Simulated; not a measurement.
# ZnAg3: one candidate structure, part 2 of 2

Where does ZnAg3 go from the start given, BiF3 (D0_3) type (Fm-3m, No. 225)?

DFT PBE, scalar-relativistic, plane waves, PAW.

### 4 Changing settings: xc rpbe, ecutwfc left out

Contents of input.yaml:

```yaml
crystal:
  lattice:
    - [0.0, 3.2478327092, 3.2478327092]
    - [3.2478327092, 0.0, 3.2478327092]
    - [3.2478327092, 3.2478327092, 0.0]
  atoms:
    - { symbol: Zn, position: [0.0, 0.0, 0.0] }
    - { symbol: Ag, position: [0.5, 0.5, 0.5] }
    - { symbol: Ag, position: [0.25, 0.25, 0.25] }
    - { symbol: Ag, position: [0.75, 0.75, 0.75] }
kpoints:
  mp_grid: { grid: [12, 12, 12] }
hamiltonian:
  xc: rpbe
scf:
  occupations: { method: gaussian, width: 0.1 }
output:
  forces: true
  eigenvalues: true
  stress: true
```

On the command line:

```console
> dft run input.yaml --threads 1 --pin off --max-ram 2560MiB --backend cpu --events-out ev --progress --plain --runs-dir out
```

Log (excerpt; [...] marks lines left out):

```text
Warning: RAYON_NUM_THREADS=1 ignored (pool sized by the plan → 1); use --threads N
[...]
Pseudopotentials: kind: paw
Pseudopotential: Zn, paw, valence charge 12, recommended cutoff 420 eV (normal), Zn.paw
Pseudopotential: Ag, paw, valence charge 19, recommended cutoff 420 eV (normal), Ag.paw
Functional definition: RPBE
[...]
Crystal: 4 atoms, lattice volume = 68.519 Å³
Basis set: ecut = 420 eV, 1363 PW (Γ), exchange–correlation on 64×64×64 points (8 copies of the dense FFT grid, shifted against one another)
Bands: 42, of which v1, the nominal top of the filled ones, is band 35 counted from 1 (34 counted from 0)
Symmetry: 48 space group operations
Space group: Fm-3m (ITA 225), of the structure as read, at distance tolerance 4.1e-5 Å
k-points: 72 of 1728
[...]
SCF iter   1: F=—  HF=-26120.027796 eV  |F-HF|=—  |Δ(HF+E_count)|=         —  Δρ=5.08e-3  dr2=1.59e-2  ethr=1.77e-3  ⟨swp⟩=5.8  Hψ=10385  notcnv=0  defer=17
[...]
SCF iter   7: F=-26120.025259 eV  HF=-26120.025259 eV  |F-HF|=3.45e-8  |Δ(HF+E_count)|=   8.18e-8  Δρ=9.98e-6  dr2=5.97e-8  ethr=1.45e-10  ⟨swp⟩=8.0  Hψ=13884  notcnv=0
[...]
SCF converged after 7 iterations
Free energy (F): -26120.025259 eV
[...]
E sigma→0 (E₀):  -26120.020656 eV
Entropy (-TS):   -0.009205 eV (-2.301 meV/atom)
Fermi energy:    15.494669 eV
[...]
--- Forces (eV/Å), atoms counted from 1 ---
  atom   1  Zn    -0.00000000    -0.00000000     0.00000000
  atom   2  Ag     0.00000000    -0.00000000     0.00000000
  atom   3  Ag     0.00000000     0.00000000     0.00000000
  atom   4  Ag     0.00000000    -0.00000000     0.00000000
[...]
--- Stress (GPa, compression-positive) ---
        3.686290       0.000000       0.000000
        0.000000       3.686290      -0.000000
        0.000000      -0.000000       3.686290
  P = ⅓ Tr σ = 3.6863 GPa (36.863 kbar)
--- Band table (eV; the first three rows and the last of 72) ---
[...]
```

Run time: 11 s. Hardware: 1 thread of Arm Neoverse V1, shared host; peak memory 0.42 GiB.

```tsv
run	ending	energy change	pressure (GPa)	gap (eV)	force (eV/Å)	cycles	time
step 3	converged	-	0.0	0.00	0.00	-	64 s
variant	converged	not comparable	3.7	0.00	0.00	7	11 s
```

After a change of functional the difference of the totals has no physical meaning; the pressure goes from 0.0 to 3.7 GPa. At this fixed cell a higher pressure means that this functional prefers a larger volume than the reference.

### 5 Results

The summary covers parts 1 to 2. Changes of volume or cell count from the first structure of part 1.

Formation energies count from the elements, computed with the same settings in runs not shown here.

```
                          quantity                                                                      value
               cell (conventional)  a = 6.496 Å, b = 6.496 Å, c = 6.496 Å, α = 90.00°, β = 90.00°, γ = 90.00°
                       space group                                                            Fm-3m (No. 225)
                            volume                                                              17.13 Å³/atom
                   gap on the mesh                                                               none (metal)
formation energy from the elements                                                             -0.001 eV/atom
```

In words: The space group stayed Fm-3m, and from the first guess the volume went from 17.62 to 17.13 Å³/atom. Its formation energy is near zero.
